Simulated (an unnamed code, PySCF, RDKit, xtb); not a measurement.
# InBH2Cl2: a search for the lowest isomer, part 2 of 2

Only the formula InBH2Cl2 is given. Aim: find the structure of lowest free energy at 400 K, then its properties.

xtb, the unnamed code and PySCF; isolated molecules.

## 12. Free energies and the winner

Energies in kcal/mol from c101; G adds the thermal terms to the CCSD(T)/def2-SVP + MP2/def2-TZVPP - MP2/def2-SVP energy. The columns left of the relaxed level are at the tight-binding geometries.

```tsv
label	SMILES	spin	GFN2-xTB	HF/STO-3G	r2SCAN-D4/def2-SVP	PBE0-D3(BJ)/def2-SVP	HF/def2-SVP	MP2/def2-SVP	CCSD(T)/def2-SVP + MP2/def2-TZVPP - MP2/def2-SVP	G	share at equilibrium	T1
c101	[BH2]1[Cl][In][Cl]1 ‡	singlet	0.0	0.0	0.0	0.0	0.0	0.0	0.0	0.0	100.0 %	0.009
c175a	[BH2][In]([Cl])[Cl]	singlet	68.0	-22.1	35.3	38.6	22.4	32.4	35.6	33.0	< 0.1 %	0.011
```

‡ marks the bonded skeleton alone, with all bonds drawn single: no Lewis structure was assigned that passes a check against the bond lengths.

Lowest found: c101, `[BH2]1[Cl][In][Cl]1` ‡, a singlet of point group C2v. Bond lengths: B1–Cl2 1.943 Å, B1–Cl3 1.943 Å, Cl2–In4 2.720 Å, Cl3–In4 2.720 Å, B1–H5 1.206 Å, B1–H6 1.206 Å. Angles: B1–Cl2–In4 92.5°, Cl2–B1–Cl3 105.6°, B1–Cl3–In4 92.5°, Cl2–In4–Cl3 69.4°, Cl2–B1–H5 107.8°, Cl2–B1–H6 107.8°, Cl3–B1–H5 107.8°, Cl3–B1–H6 107.8°, H5–B1–H6 119.3°.

```xyz
6

B    -0.5808    0.4322   -0.6947
Cl   -0.6786   -1.3223    0.1349
Cl    0.0097    1.6413    0.7073
In    0.1361   -0.3601    2.5453
H    -1.6991    0.7530   -1.0108
H     0.2819    0.3943   -1.5358
```

‡ marks the bonded skeleton alone, with all bonds drawn single: no Lewis structure was assigned that passes a check against the bond lengths.

## 13. Density, orbitals and dipole (PBE0/def2-TZVPD)

input.yaml reads:

```yaml
crystal:
  periodic: [false, false, false]
  atoms:
    - {symbol: B, position_ang: [-0.580819, 0.432245, -0.694730]}
    - {symbol: Cl, position_ang: [-0.678619, -1.322275, 0.134858]}
    - {symbol: Cl, position_ang: [0.009679, 1.641291, 0.707255]}
    - {symbol: In, position_ang: [0.136111, -0.360104, 2.545335]}
    - {symbol: H, position_ang: [-1.699059, 0.752995, -1.010815]}
    - {symbol: H, position_ang: [0.281936, 0.394309, -1.535844]}
basis:
  gaussian:
    orbitals: def2-TZVPD
hamiltonian:
  xc: pbe0
output: {forces: true, orbitals: {seedname: orbitals}}
```

On the command line:

```bash
$ dft run input.yaml --threads 1 --pin off --max-ram 2610MiB --events-out events.jsonl --progress --plain --runs-dir runs
```

Log, shortened:

```text
Warning: RAYON_NUM_THREADS=1 ignored (pool sized by the plan → 1); use --threads N
Functional definition: PBE0
  name "PBE0"
[...]
1396 factors; their error is unknown
[...]
mean field -30923.06974040 eV, -1136.4018525501 hartree, gradient 2.5e-5 eV, S^2 0.000000; 0 other end points of the search recorded, 0 dependent functions left out
[...]
reference -30923.06979004 eV, -1136.4018543745 hartree; 31, 31 occupied and 172, 172 virtual orbitals, 1396 factors
Total energy: -30923.06979004 eV, -1136.4018543745 hartree
Atom 0 at    -0.580819     0.432245    -0.694730 Å, force    -0.033975     0.037471    -0.153760 eV/Å
Atom 1 at    -0.678619    -1.322275     0.134858 Å, force     0.015390     0.089506    -0.003368 eV/Å
Atom 2 at     0.009679     1.641291     0.707255 Å, force    -0.023938    -0.079875    -0.036040 eV/Å
Atom 3 at     0.136111    -0.360104     2.545335 Å, force    -0.027420     0.030279    -0.123691 eV/Å
Atom 4 at    -1.699059     0.752995    -1.010815 Å, force     0.270694    -0.081371     0.095955 eV/Å
Atom 5 at     0.281936     0.394309    -1.535844 Å, force    -0.200751     0.003990     0.220903 eV/Å
Dipole moment:     0.193745    -0.214023     0.875088 e Å
```

Wall time 34 s (1 thread of AMD EPYC (Zen 3), shared host); peak memory 0.56 GiB.

## 14. Frequencies after a tight-binding relaxation (GFN2-xTB)

start.xyz reads:

```xyz
6
c101
B     -0.580819     0.432245    -0.694730
Cl    -0.678619    -1.322275     0.134858
Cl     0.009679     1.641291     0.707255
In     0.136111    -0.360104     2.545335
H     -1.699059     0.752995    -1.010815
H      0.281936     0.394309    -1.535844
```

On the command line:

```bash
$ xtb start.xyz --gfn 2 --ohess tight
```

Log, shortened:

```text
* xtb version 6.7.1
[...]
          :  # basis functions                  36          :
[...]
          :  # electrons                        22          :
[...]
          :  Hamiltonian                  GFN2-xTB          :
[...]
          :  net charge                          0          :
          :  unpaired electrons                  0          :
[...]
   *** convergence criteria satisfied after 16 iterations ***
[...]
   *** GEOMETRY OPTIMIZATION CONVERGED AFTER 8 ITERATIONS ***
[...]
   *** convergence criteria satisfied after 3 iterations ***
[...]
         ::                     SUMMARY                     ::
         :::::::::::::::::::::::::::::::::::::::::::::::::::::
         :: total energy             -12.753154102381 Eh    ::
         :: gradient norm              0.000015243317 Eh/a0 ::
         :: HOMO-LUMO gap              5.238888173766 eV    ::
         ::.................................................::
         :: SCC energy               -12.778678286414 Eh    ::
         :: -> isotropic ES            0.040209672783 Eh    ::
         :: -> anisotropic ES          0.000821380008 Eh    ::
         :: -> anisotropic XC         -0.003882219024 Eh    ::
         :: -> dispersion             -0.005335664936 Eh    ::
         :: repulsion energy           0.025524184033 Eh    ::
         :: add. restraining           0.000000000000 Eh    ::
         :: total charge              -0.000000000000 e     ::
         :::::::::::::::::::::::::::::::::::::::::::::::::::::
[...]
        11        2.0000           -0.3923991             -10.6777 (HOMO)
        12                         -0.1998737              -5.4388 (LUMO)
[...]
     #   Z          covCN         q      C6AA      α(0)
     1   5 B        3.500     0.300    16.966     6.841
     2  17 Cl       1.622    -0.234   106.581    15.795
     3  17 Cl       1.622    -0.234   106.581    15.795
     4  49 In       1.424     0.398   396.860    47.017
     5   1 H        0.935    -0.115     6.121     3.868
     6   1 H        0.935    -0.115     6.121     3.868
[...]
          | TOTAL ENERGY              -12.753154102384 Eh   |
          | TOTAL ENTHALPY            -12.721638803383 Eh   |
          | TOTAL FREE ENERGY         -12.760171344758 Eh   |
          | GRADIENT NORM               0.000015232531 Eh/α |
[...]
```

## 15. Electronic excitations (TD-PBE0/def2-SVPD)

An in-house driver calls PySCF's response routines at TD-PBE0/def2-SVPD; it has no typed input.

Log:

```text
coarse grid: 30848 points
cycle   1  E = -1134.2845206637  dE = -1.931e+01  |g| = 2.301e+00  |ddm| = 1.417e+01
cycle   2  E = -1078.0270210725  dE =  5.626e+01  |g| = 7.471e+00  |ddm| = 3.883e+01
cycle   3  E = -1135.6238589409  dE = -5.760e+01  |g| = 1.124e+00  |ddm| = 3.847e+01
cycle   4  E = -1135.9465362960  dE = -3.227e-01  |g| = 6.280e-01  |ddm| = 2.670e+00
cycle   5  E = -1136.0607889735  dE = -1.143e-01  |g| = 1.598e-01  |ddm| = 1.088e+00
cycle   6  E = -1136.0698786802  dE = -9.090e-03  |g| = 3.695e-02  |ddm| = 2.332e-01
cycle   7  E = -1136.0702496831  dE = -3.710e-04  |g| = 6.928e-03  |ddm| = 7.822e-02
cycle   8  E = -1136.0702619354  dE = -1.225e-05  |g| = 8.924e-04  |ddm| = 1.676e-02
cycle   9  E = -1136.0702622479  dE = -3.125e-07  |g| = 6.116e-04  |ddm| = 3.538e-03
final grid: 59488 points
cycle  10  E = -1136.0702396419  dE = -5.472e-08  |g| = 6.157e-04  |ddm| = 2.440e-03
cycle  11  E = -1136.0702396378  dE =  4.149e-09  |g| = 6.295e-04  |ddm| = 2.044e-03
cycle  12  E = -1136.0702397600  dE = -1.222e-07  |g| = 2.688e-05  |ddm| = 1.007e-03
cycle  13  E = -1136.0702397602  dE = -2.269e-10  |g| = 5.698e-06  |ddm| = 4.126e-05
converged SCF energy = -1136.0702397602

Static polarisability (au): isotropic 85.091, principal 66.213 84.767 104.292

Singlet excitations
state   eV       nm        f      main configurations
  1   4.8140    257.5   0.08981   H->L 0.98
  2   4.8659    254.8   0.01554   H-1->L 0.98
  3   5.3047    233.7   0.00012   H-1->L+1 0.99
  4   5.3165    233.2   0.11462   H->L+1 0.96
  5   5.8048    213.6   0.00000   H-2->L 1.00
  6   5.9527    208.3   0.00811   H-3->L 0.98
  7   6.0328    205.5   0.00034   H-1->L+2 0.97
  8   6.2036    199.9   0.36139   H->L+2 0.81, H-2->L+1 0.15

Triplet excitations (Tamm-Dancoff, eV): 3.5634 4.1880 4.6813
```

The roots found:

```tsv
excited state	energy (eV)	strength
1	4.814	0.0898
2	4.866	0.0155
3	5.305	0.0001
4	5.316	0.1146
5	5.805	0.0000
6	5.953	0.0081
7	6.033	0.0003
8	6.204	0.3614
```

## 16. The cation at the same geometry (PBE0/def2-TZVPD)

input.yaml, as its differences from that of step 13:

```diff
@@ -1 +1,4 @@
+basis:
+  gaussian:
+    orbitals: def2-TZVPD
 crystal:
@@ -9,7 +12,7 @@
     - {symbol: H, position_ang: [0.281936, 0.394309, -1.535844]}
-basis:
-  gaussian:
-    orbitals: def2-TZVPD
+total_charge: 1
+magnetization:
+  spin_polarized: true
+  initial_magnetization: 1
 hamiltonian:
-  xc: pbe0
-output: {forces: true, orbitals: {seedname: orbitals}}
+  xc: {name: PBE0}
```

On the command line:

```bash
$ dft run input.yaml --threads 1 --pin off --max-ram 2610MiB --events-out events.jsonl --progress --plain --runs-dir runs
```

Log:

```text
Warning: RAYON_NUM_THREADS=1 ignored (pool sized by the plan → 1); use --threads N
Functional definition: PBE0
  name "PBE0"
  parameter a = 0.25
  parameter kappa = 0.804
  parameter beta = 0.06672455060314922
  exchange = (1 - a)*pbe_x(kappa = kappa, mu = beta*pi^2/3) + a*exact_x
  correlation = pbe_c(beta = beta)
1396 factors; their error is unknown
mean field evaluation 1: about -30905.3967 eV, gradient 3.4e1 eV
mean field evaluation 2: about -30858.7575 eV, gradient 8.2e1 eV
mean field evaluation 4: about -30913.2023 eV, gradient 5.0e0 eV
mean field evaluation 8: about -30913.3499 eV, gradient 2.2e-1 eV
mean field evaluation 16: about -30913.4487 eV, gradient 1.3e-3 eV
mean field evaluation 32: about -30913.4487 eV, gradient 6.9e-5 eV
mean field -30913.44872638 eV, -1136.0482868063 hartree, gradient 5.4e-6 eV, S^2 0.757588; 7 other end points of the search recorded, 0 dependent functions left out
reference -30913.44877440 eV, -1136.0482885711 hartree; 31, 30 occupied and 172, 173 virtual orbitals, 1396 factors
Total energy: -30913.44877440 eV, -1136.0482885711 hartree
```

Run time: 2.9 min. Hardware: 1 thread of AMD EPYC (Zen 3), shared host; peak memory 1 GiB.

Difference from the parent: 9.62 eV.

## 17. The anion at the same geometry (PBE0/def2-TZVPD)

input.yaml, as its differences from that of step 16:

```diff
@@ -1,4 +1 @@
-basis:
-  gaussian:
-    orbitals: def2-TZVPD
 crystal:
@@ -12,3 +9,6 @@
     - {symbol: H, position_ang: [0.281936, 0.394309, -1.535844]}
-total_charge: 1
+basis:
+  gaussian:
+    orbitals: def2-TZVPD
+total_charge: -1
 magnetization:
@@ -18 +18,3 @@
   xc: {name: PBE0}
+scf:
+  lower_state_search: "off"
```

On the command line:

```bash
$ dft run input.yaml --threads 1 --pin off --max-ram 2610MiB --events-out events.jsonl --progress --plain --runs-dir runs
```

Log, shortened:

```text
Warning: RAYON_NUM_THREADS=1 ignored (pool sized by the plan → 1); use --threads N
Functional definition: PBE0
  name "PBE0"
[...]
1396 factors; their error is unknown
[...]
mean field -30923.68185552 eV, -1136.4243473660 hartree, gradient 2.9e-6 eV, S^2 0.753995; 0 other end points of the search recorded, 0 dependent functions left out
reference -30923.68189726 eV, -1136.4243488998 hartree; 32, 31 occupied and 171, 172 virtual orbitals, 1396 factors
Total energy: -30923.68189726 eV, -1136.4243488998 hartree
Checks for a lower state left out: stability, starts, cluster_reference, orbital_swaps, neighbouring_geometries, increment
```

Wall time 36 s (1 thread of AMD EPYC (Zen 3), shared host); peak memory 0.6 GiB.

Parent less the species with the added electron: 0.61 eV.

## 18. The triplet at the same geometry (PBE0/def2-TZVPD)

input.yaml, as its differences from that of step 17:

```diff
@@ -12,9 +12,6 @@
     orbitals: def2-TZVPD
-total_charge: -1
 magnetization:
   spin_polarized: true
-  initial_magnetization: 1
+  initial_magnetization: 2
 hamiltonian:
   xc: {name: PBE0}
-scf:
-  lower_state_search: "off"
```

On the command line:

```bash
$ dft run input.yaml --threads 1 --pin off --max-ram 2610MiB --events-out events.jsonl --progress --plain --runs-dir runs
```

Log:

```text
Warning: RAYON_NUM_THREADS=1 ignored (pool sized by the plan → 1); use --threads N
Functional definition: PBE0
  name "PBE0"
  parameter a = 0.25
  parameter kappa = 0.804
  parameter beta = 0.06672455060314922
  exchange = (1 - a)*pbe_x(kappa = kappa, mu = beta*pi^2/3) + a*exact_x
  correlation = pbe_c(beta = beta)
1396 factors; their error is unknown
mean field evaluation 1: about -30911.9977 eV, gradient 2.8e1 eV
mean field evaluation 2: about -30868.6536 eV, gradient 7.0e1 eV
mean field evaluation 4: about -30918.7565 eV, gradient 3.4e0 eV
mean field evaluation 8: about -30918.8253 eV, gradient 1.5e-1 eV
mean field evaluation 16: about -30918.9242 eV, gradient 9.8e-2 eV
mean field evaluation 32: about -30919.3781 eV, gradient 1.8e0 eV
mean field -30919.51059659 eV, -1136.2710564277 hartree, gradient 1.5e-5 eV, S^2 2.003356; 4 other end points of the search recorded, 0 dependent functions left out
reference -30919.51064541 eV, -1136.2710582218 hartree; 32, 30 occupied and 171, 173 virtual orbitals, 1396 factors
Total energy: -30919.51064541 eV, -1136.2710582218 hartree
```

Wall time 86 s (1 thread of AMD EPYC (Zen 3), shared host); peak memory 0.7 GiB.

It lies 3.56 eV above the singlet.

## 19. Stability of the closed-shell solution (PBE0/def2-SVP)

job.py reads:

```python
from pyscf import gto, dft

molecule = gto.M(
    atom=[
    ('B', (-0.580819, 0.432245, -0.694730)),
    ('Cl', (-0.678619, -1.322275, 0.134858)),
    ('Cl', (0.009679, 1.641291, 0.707255)),
    ('In', (0.136111, -0.360104, 2.545335)),
    ('H', (-1.699059, 0.752995, -1.010815)),
    ('H', (0.281936, 0.394309, -1.535844)),
],
    charge=0,
    basis='def2-svp',
    verbose=3,
    max_memory=1860,
    ecp={'In': 'def2-svp'},
)

myscf = dft.RKS(molecule)
myscf.xc = 'pbe0'
myscf = myscf.density_fit(auxbasis='def2-universal-jkfit')
myscf.grids.level = 3
myscf.max_cycle = 100
myscf.kernel()
if not myscf.converged:
    myscf = myscf.newton().run(myscf.mo_coeff, myscf.mo_occ)

etot = myscf.e_tot
print('E(%s) = %.9f' % ('PBE0', etot))
mo_i, mo_e, stable_i, stable_e = myscf.stability(internal=True, external=True, return_status=True)
print('stable: internal', stable_i, 'external', stable_e)
```

On the command line:

```bash
$ OMP_NUM_THREADS=1 python job.py
```

Log:

```text
converged SCF energy = -1136.0556351542
E(PBE0) = -1136.055635154
<class 'pyscf.df.df_jk.DFRKS'> wavefunction is stable in the internal stability analysis
<class 'pyscf.df.df_jk.DFRKS'> wavefunction is stable in the real -> complex stability analysis
<class 'pyscf.df.df_jk.DFRKS'> wavefunction is stable in the RHF/RKS -> UHF/UKS stability analysis
stable: internal True external True
```

## 20. Outcome

The summary covers parts 1 to 2.

| quantity | value |
| --- | --- |
| lowest structure found | [BH2]1[Cl][In][Cl]1 ‡, singlet, C2v |
| next finalist | [BH2][In]([Cl])[Cl], singlet, 33.0 kcal/mol higher in G |
| share at equilibrium, among the finalists | 100.0 % |
| funnel | 17 starts, 12 minima at GFN2-xTB, 8 screening runs, 3 relaxed, 2 ranked |
| harmonic wavenumbers, lowest and highest (PBE0-D3(BJ)/def2-SVP) | 38 and 2690 cm⁻¹ |
| rotational constants, same geometry | 0.09798, 0.05498, 0.03554 cm⁻¹ |
| dipole moment (PBE0/def2-TZVPD) | 4.43 D |
| HOMO energy (PBE0/def2-TZVPD) | -7.72 eV |
| LUMO energy (PBE0/def2-TZVPD) | -2.13 eV |
| HOMO–LUMO gap (PBE0/def2-TZVPD) | 5.58 eV |
| lowest excitation (TD-PBE0/def2-SVPD) | 4.81 eV (f = 0.090) |
| strongest of the states computed, same level | 6.20 eV (f = 0.361) |
| lowest triplet excitation, same level, Tamm-Dancoff | 3.56 eV |
| vertical ionisation energy | 9.62 eV |
| vertical electron affinity | 0.61 eV |
| vertical triplet less singlet | +3.56 eV |

What this shows: The lowest structure found is `[BH2]1[Cl][In][Cl]1` ‡. The margin of 33.0 kcal/mol over the next finalist is beyond the usual error of the last level; it says nothing of structures that weren't ranked. GFN2-xTB, r2SCAN-D4/def2-SVP, PBE0-D3(BJ)/def2-SVP, HF/def2-SVP and MP2/def2-SVP already put its bonding pattern lowest among the structures in one piece; HF/STO-3G favours the singlet [BH2][In]([Cl])[Cl]. Spin-orbit coupling, which matters for elements this heavy, is left out. Lowest found is not proven lowest: the search is finite, and each finalist counts with one conformer. Patterns outside the rules of the enumeration were met only by chance.

‡ marks the bonded skeleton alone, with all bonds drawn single: no Lewis structure was assigned that passes a check against the bond lengths.
